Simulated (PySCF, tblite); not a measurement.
# C₄H₁₀F₃GeN: geometry, infrared bands and NMR shifts

Aim: predict the infrared bands and NMR shifts of C₄H₁₀F₃GeN (`C[C@H](C[NH][GeH3])C(F)(F)F`).

Computed with tblite 0.8.0 and PySCF 2.14.0, with density-fitted response routines of our own, on a single molecule in the gas phase. Atoms count from 0, in the outputs and in this text.

## 1. The molecule as given

19 atoms, charge 0, multiplicity 1; geometry from: force field or distance geometry start.

Bonds of the start (Å): C0–C1 1.51, C1–C2 1.50, C2–N3 1.41, N3–Ge4 1.83, C1–C5 1.53, C5–F6 1.36, C5–F7 1.37, C5–F8 1.41, C0–H9 1.10, C0–H10 1.12, C0–H11 1.13, C1–H12 1.11, C2–H13 1.11, C2–H14 1.12, N3–H15 1.01, Ge4–H16 1.53, Ge4–H17 1.55, Ge4–H18 1.55.

## 2. Geometry optimisation with GFN2-xTB

Job settings and geometry (Å):

```
{"job": {"kind": "relax", "xc": "GFN2-xTB", "basis": "xTB"}, "charge": 0, "multiplicity": 1}
C     -1.888100     1.032800     0.265500
C     -0.690400     0.123200     0.137900
C      0.146100     0.651900    -0.987600
N      1.328500    -0.040800    -1.297900
Ge     2.602900    -0.194200     0.000500
C     -1.167900    -1.306100    -0.127700
F     -1.955800    -1.701200     0.913600
F     -1.896700    -1.295300    -1.289300
F     -0.058100    -2.168400    -0.197000
H     -1.879900     1.733000    -0.582100
H     -2.804100     0.395600     0.302900
H     -1.816300     1.670400     1.192100
H     -0.093500     0.169700     1.074000
H     -0.504000     0.652400    -1.893300
H      0.383700     1.721400    -0.765800
H      1.280500    -0.752000    -2.018600
H      2.318500    -1.335300     0.977600
H      3.975900    -0.471600    -0.667300
H      2.709000     1.123700     0.816700
```

Launch:

```bash
> OMP_NUM_THREADS=1 python probes_run.py task.json out
```

One launch serves the whole session: the jobs run in the order shown.

What it wrote:

```text
step      E/eV     max force
  0    -889.97035    2.190
  1    -890.24514    1.361
  2    -890.40528    0.616
  3    -890.44757    0.398
  4    -890.47588    0.343
  5    -890.49152    0.380
  6    -890.51093    0.295
  7    -890.52023    0.196
  8    -890.52610    0.169
  9    -890.53041    0.204
 10    -890.53523    0.226
 11    -890.53972    0.162
 12    -890.54377    0.137
 13    -890.54720    0.122
 14    -890.55006    0.136
 15    -890.55237    0.105
 16    -890.55423    0.097
 17    -890.55569    0.091
 18    -890.55679    0.084
 19    -890.55767    0.073
 20    -890.55851    0.084
 21    -890.55944    0.073
 22    -890.56040    0.083
 23    -890.56120    0.069
 24    -890.56184    0.061
 25    -890.56249    0.069
 26    -890.56336    0.068
 27    -890.56450    0.089
 28    -890.56579    0.082
 29    -890.56707    0.089
 30    -890.56851    0.108
 31    -890.57043    0.111
 32    -890.57289    0.132
 33    -890.57573    0.154
 34    -890.57884    0.158
 35    -890.58252    0.163
 36    -890.58788    0.187
 37    -890.59528    0.253
 38    -890.60155    0.248
 39    -890.55079    1.050
 40    -890.60727    0.163
 41    -890.61010    0.163
 42    -890.61881    0.406
 43    -890.62622    0.226
 44    -890.63284    0.196
 45    -890.64543    0.173
 46    -890.64797    0.116
 47    -890.65174    0.098
 48    -890.65657    0.113
 49    -890.65800    0.079
 50    -890.65935    0.076
 51    -890.66053    0.065
 52    -890.66131    0.056
 53    -890.66176    0.045
 54    -890.66205    0.043
 55    -890.66235    0.035
 56    -890.66272    0.041
 57    -890.66306    0.036
 58    -890.66339    0.036
 59    -890.66372    0.041
 60    -890.66405    0.041
 61    -890.66431    0.031
 62    -890.66451    0.028
 63    -890.66468    0.034
 64    -890.66485    0.040
 65    -890.66505    0.046
 66    -890.66526    0.037
 67    -890.66547    0.036
 68    -890.66569    0.039
 69    -890.66596    0.040
 70    -890.66628    0.041
 71    -890.66665    0.043
 72    -890.66704    0.044
 73    -890.66742    0.050
 74    -890.66775    0.049
 75    -890.66799    0.041
 76    -890.66814    0.025
 77    -890.66823    0.019
 78    -890.66831    0.022
 79    -890.66840    0.025
 80    -890.66850    0.025
 81    -890.66862    0.024
 82    -890.66874    0.026
 83    -890.66885    0.027
 84    -890.66897    0.027
 85    -890.66907    0.027
 86    -890.66916    0.027
 87    -890.66924    0.024
 88    -890.66932    0.025
 89    -890.66938    0.020
 90    -890.66941    0.012
 91    -890.66944    0.013
 92    -890.66946    0.012
 93    -890.66949    0.015
 94    -890.66953    0.015
 95    -890.66957    0.013
 96    -890.66961    0.014
 97    -890.66964    0.015
 98    -890.66967    0.019
 99    -890.66971    0.018
100    -890.66975    0.018
101    -890.66979    0.018
102    -890.66982    0.014
103    -890.66984    0.009
```

Hardware: 1 thread of Arm Neoverse V2, shared host.

Step by step: (not every step is listed)

```tsv
step	energy from step 0 (eV)	largest force (eV/Å)
0	0.0000	2.1902
1	-0.2748	1.3608
2	-0.4349	0.6155
3	-0.4772	0.3980
4	-0.5055	0.3427
5	-0.5212	0.3799
6	-0.5406	0.2946
7	-0.5499	0.1957
8	-0.5557	0.1687
17	-0.5853	0.0910
26	-0.5930	0.0678
35	-0.6122	0.1626
44	-0.6625	0.1962
53	-0.6914	0.0448
62	-0.6942	0.0283
71	-0.6963	0.0433
80	-0.6981	0.0248
89	-0.6990	0.0197
98	-0.6993	0.0188
99	-0.6994	0.0185
100	-0.6994	0.0182
101	-0.6994	0.0182
102	-0.6995	0.0142
103	-0.6995	0.0094
```

Close pairs (by a distance rule), those that changed most:

```tsv
bond	before (Å)	after (Å)	change (Å)
Ge4–H17	1.552	1.488	-0.064
C5–F8	1.407	1.348	-0.059
Ge4–H18	1.554	1.497	-0.057
C1–C2	1.499	1.545	+0.047
C0–H11	1.127	1.086	-0.041
C2–N3	1.405	1.440	+0.035
C5–F7	1.371	1.342	-0.030
C0–H10	1.116	1.087	-0.029
```

The end geometry stands in the next job.

## 3. Vibrational analysis with GFN2-xTB

Job settings and geometry (Å):

```
{"job": {"kind": "ir", "xc": "GFN2-xTB", "basis": "xTB"}, "charge": 0, "multiplicity": 1}
C     -2.002709     0.993563     0.317574
C     -0.732341     0.167905     0.136674
C      0.191419     0.797875    -0.929860
N      1.387608     0.057746    -1.238337
Ge     2.657713    -0.269327     0.016472
C     -1.097331    -1.255268    -0.248295
F     -2.030782    -1.785731     0.558308
F     -1.578579    -1.352659    -1.496950
F     -0.045244    -2.094937    -0.182594
H     -2.572857     1.016027    -0.609009
H     -2.629279     0.573895     1.100918
H     -1.740953     2.012483     0.588526
H     -0.183152     0.096218     1.082751
H     -0.384341     0.956213    -1.847339
H      0.497984     1.775683    -0.545321
H      1.194577    -0.725753    -1.847114
H      2.268816    -1.183717     1.146079
H      3.805938    -0.847005    -0.733487
H      2.983710     1.076040     0.585289
```

What it wrote:

```text
mode    cm-1     km/mol
  1      37.9      0.72
  2      62.3      2.08
  3      93.4      0.25
  4     133.5      0.40
  5     191.9      0.83
  6     192.8      0.55
  7     214.6      0.04
  8     251.3      1.63
  9     269.1      0.09
 10     341.5      4.44
 11     417.1      6.51
 12     449.1      0.58
 13     490.9     28.07
 14     535.3     23.57
 15     545.3     96.77
 16     556.9    102.07
 17     585.1     26.67
 18     594.8    103.29
 19     667.1    139.81
 20     762.7      8.97
 21     777.1    226.14
 22     822.4    168.35
 23     853.9    114.94
 24     929.3     12.60
 25     943.4     12.36
 26    1006.3    170.82
 27    1050.7    187.42
 28    1067.1    164.82
 29    1106.9     34.62
 30    1121.5     39.54
 31    1133.0    102.73
 32    1187.1    114.90
 33    1205.3     49.49
 34    1267.8     10.61
 35    1309.5     12.82
 36    1328.7      2.59
 37    1360.5     41.08
 38    1416.4      7.83
 39    1469.1      1.00
 40    1488.7      8.50
 41    1490.7      9.00
 42    1943.7    233.99
 43    2027.3    396.38
 44    2104.5    423.57
 45    2930.5      8.05
 46    2942.1     42.80
 47    2947.2     52.73
 48    3038.8     17.99
 49    3046.2     13.90
 50    3055.5     16.20
 51    3407.8      2.62
```

Which atoms move in the most intense modes:

```tsv
cm⁻¹	km/mol	atoms
777	226.1	H18 44 %, H17 35 %, H16 14 %
822	168.3	H17 44 %, H18 30 %, H16 24 %
1006	170.8	C5 33 %, H12 18 %, F7 14 %, H11 13 %
1051	187.4	C5 59 %, F8 12 %
1067	164.8	C5 45 %, F6 11 %
1944	234.0	H16 87 %
2027	396.4	H18 77 %, H16 11 %, H17 11 %
2104	423.6	H17 84 %, H18 14 %
```

## 4. Shielding tensors: PBE0/pcSseg-1

Same as in step 3 but for these lines:

```diff
@@ -1,2 +1,2 @@
-{"job": {"kind": "ir", "xc": "GFN2-xTB", "basis": "xTB"}, "charge": 0, "multiplicity": 1}
+{"job": {"kind": "nmr", "xc": "PBE0", "basis": "pcSseg-1"}, "charge": 0, "multiplicity": 1}
 C     -2.002709     0.993563     0.317574
```

Level: GIAO PBE0/pcSseg-1 NMR shielding, non-relativistic, gas phase.

What it wrote:

```text
coarse grid: 73880 points
cycle   1  E = -2588.4929975219  dE =  5.027e-01  |g| = 1.234e+00  |ddm| = 3.860e+00
cycle   2  E = -2588.3404248141  dE =  1.526e-01  |g| = 1.565e+00  |ddm| = 1.391e+00
cycle   3  E = -2588.6728226139  dE = -3.324e-01  |g| = 1.519e-01  |ddm| = 8.974e-01
cycle   4  E = -2588.6759773522  dE = -3.155e-03  |g| = 6.392e-02  |ddm| = 1.329e-01
cycle   5  E = -2588.6765831860  dE = -6.058e-04  |g| = 8.688e-03  |ddm| = 5.464e-02
cycle   6  E = -2588.6765963300  dE = -1.314e-05  |g| = 3.973e-03  |ddm| = 1.073e-02
cycle   7  E = -2588.6765990635  dE = -2.734e-06  |g| = 6.035e-04  |ddm| = 3.315e-03
final grid: 157400 points
cycle   8  E = -2588.6766047382  dE = -1.288e-07  |g| = 8.395e-04  |ddm| = 3.279e-03
cycle   9  E = -2588.6766045756  dE =  1.626e-07  |g| = 1.258e-03  |ddm| = 1.655e-03
cycle  10  E = -2588.6766048776  dE = -3.021e-07  |g| = 6.474e-05  |ddm| = 9.949e-04
cycle  11  E = -2588.6766048786  dE = -9.486e-10  |g| = 2.228e-05  |ddm| = 9.545e-05
converged SCF energy = -2588.6766048786

GIAO shielding tensors (ppm)
atom      isotropic    diamagn.    paramagn.     s11        s22        s33       span
  0 C      173.960     245.782     -71.823    163.330    168.189    190.361     27.031
  1 C      142.988     253.404    -110.416    131.541    143.169    154.254     22.712
  2 C      133.718     244.466    -110.748    103.694    132.903    164.556     60.863
  3 N      245.077     326.103     -81.026    220.129    240.392    274.709     54.580
  4 Ge    1476.863    2756.622   -1279.760   1343.894   1422.205   1664.489    320.594
  5 C       49.262     244.872    -195.610     41.646     48.224     57.915     16.269
  6 F      250.799     472.944    -222.145    162.122    251.652    338.624    176.502
  7 F      273.479     475.046    -201.567    183.917    292.204    344.318    160.401
  8 F      245.788     477.651    -231.863    159.707    251.885    325.771    166.064
  9 H       30.781      29.485       1.296     26.481     29.122     36.739     10.258
 10 H       30.204      28.873       1.331     24.872     28.515     37.225     12.353
 11 H       30.929      29.636       1.293     25.823     28.916     38.047     12.224
 12 H       29.444      34.417      -4.973     25.979     29.821     32.531      6.553
 13 H       28.371      31.229      -2.858     23.361     28.576     33.176      9.816
 14 H       28.757      31.754      -2.997     22.674     30.009     33.587     10.913
 15 H       31.505      34.492      -2.986     23.321     30.113     41.082     17.760
 16 H       26.932      29.909      -2.978     19.172     24.276     37.346     18.173
 17 H       27.570      28.687      -1.117     20.581     22.380     39.748     19.167
 18 H       27.645      29.545      -1.900     21.166     23.019     38.750     17.584
```

It took 59 s on 1 thread of Arm Neoverse V2, shared host; peak memory 1 GiB.

Shifts follow as δ = σ(reference) − σ, with reference shieldings (ppm) from runs at the same level and on the same kind of geometry: 1H TMS 31.72, 13C TMS 186.9, 19F CFCl3 170.9, 15N NH3 267.7, 73Ge GeMe4 1331. The references are single molecules in the gas phase, so shifts against H2O, NH3, PH3, H3PO4 or CFCl3 are not on the usual liquid scales and can be off by tens of ppm. Atoms listed in one row are averaged.

```tsv
atoms	environment	σ (ppm)	δ (ppm)
C5	CF3 carbon	49.3	137.7
C2	sp3 CH2 bonded to N	133.7	53.2
C1	sp3 CH	143.0	43.9
C0	methyl carbon	174.0	13.0
H16, H17, H18	hydrogen on a germanium bonded to N	27.38	4.33
H13	hydrogen on an sp3 CH2 bonded to N	28.37	3.35
H14	hydrogen on an sp3 CH2 bonded to N	28.76	2.96
H12	hydrogen on an sp3 CH	29.44	2.27
H9, H10, H11	hydrogen on a methyl carbon	30.64	1.08
H15	hydrogen on a nitrogen bonded to C, Ge	31.51	0.21
N3	nitrogen bonded to C, Ge, H	245.1	22.7
Ge4	germanium bonded to N, 3 H	1477	-146
F6, F7, F8	fluorine of a CF3 group	256.7	-85.7
```

The run also stored atomic charges by several schemes (e):

```tsv
atoms	Mulliken	IAO	Hirshfeld	ESP fit
C0	-0.20	-0.43	-0.12	-0.58
C1	-0.48	-0.17	-0.06	0.14
C2	0.07	-0.14	-0.03	-0.17
N3	-0.73	-0.64	-0.26	-0.71
Ge4	0.42	0.61	0.34	0.39
C5	0.84	0.80	0.26	0.37
F6, F7, F8	-0.27	-0.29	-0.09	-0.16
```

Mayer bond orders: C0–C1 1.03, C1–C2 0.96, C2–N3 1.00, N3–Ge4 0.89, C1–C5 0.97, C5–F6 1.00, C5–F7 0.98, C5–F8 0.98.

Orbitals, density, ELF and potential are computed afterwards from the orbital file.

Frontier orbitals at PBE0/pcSseg-1, with the share of their density that lies nearest to each atom:

```tsv
orbital	energy (eV)	lies on
HOMO	-6.78	N3 62 %; H15, H16 about 8 % each; C1 7 %
LUMO	0.77	H17, H18 about 14 % each; Ge4 12 %; H12, H16 about 11 % each
```

ELF in a plane through or near 5 of the atoms.

Ten even steps from '0' (0.00) to '9' (1.00):
```
0000000000000000000000000000
0000000000000000000000000000
0000000000000000000000000000
0000000000000000001000000000
0000002673002510089700000000
0000027998107940399920000000
0000028998106830399920000000
0000014775201321375520000000
0001343121200254739241000000
0005884344220255583652000000
0018998262220143532431000000
0008998412200069810000000000
0003896332003344432100000000
0000111000058774678610000000
0000000000058472488710000000
0000000000026860276400000000
0000000000002430033100000000
0000000000000000000000000000
0000000000000000000000000000
0000000000000000000000000000
```
The map spans 13.0 Å across and 9.3 Å up, centred on the molecule. Atoms in the plane (x, y in Å): C0 (2.2, 0.7), C1 (0.8, 0.1), Ge4 (-2.6, 0.1), F8 (-0.2, -2.1), H11 (2.1, 1.8).

On the surface of density 0.002 e/bohr³ the electrostatic potential runs from -1.04 V near N3 to 1.24 V near H15.

## 5. What came out

| quantity | value |
| --- | --- |
| strongest single infrared mode (GFN2-xTB) | 2104 cm⁻¹, 424 km/mol |
| zero-point energy (GFN2-xTB) | 84.6 kcal/mol |
| 13C shifts against TMS (PBE0/pcSseg-1) | 137.7, 53.2, 43.9, 13.0 ppm |
| 1H shifts against TMS (PBE0/pcSseg-1, means over atoms taken as alike) | 4.33, 3.35, 2.96, 2.27, 1.08, 0.21 ppm |
| 15N shifts against NH3 (PBE0/pcSseg-1) | 22.7 ppm |
| 73Ge shifts against GeMe4 (PBE0/pcSseg-1) | -146 ppm |
| 19F shifts against CFCl3 (PBE0/pcSseg-1, means over atoms taken as alike) | -85.7 ppm |
| surface potential, least and greatest | -1.04 V and 1.24 V |

Over 103 steps the energy fell by 0.699 eV; of the close pairs, Ge4–H17 changed most, 1.552 to 1.488 Å. All 51 modes are real, so the xTB geometry is a minimum. The strongest single mode, at 2104 cm⁻¹, moves mainly H17. Unscaled tight-binding wavenumbers are off by several per cent, some by more. Its intensities can rank the bands wrongly. At PBE0/pcSseg-1: The largest span, 321 ppm, is at Ge4, where the paramagnetic term is -1280 ppm. Spin-orbit coupling is left out, which matters for shieldings and couplings at and beside the heavy atoms.
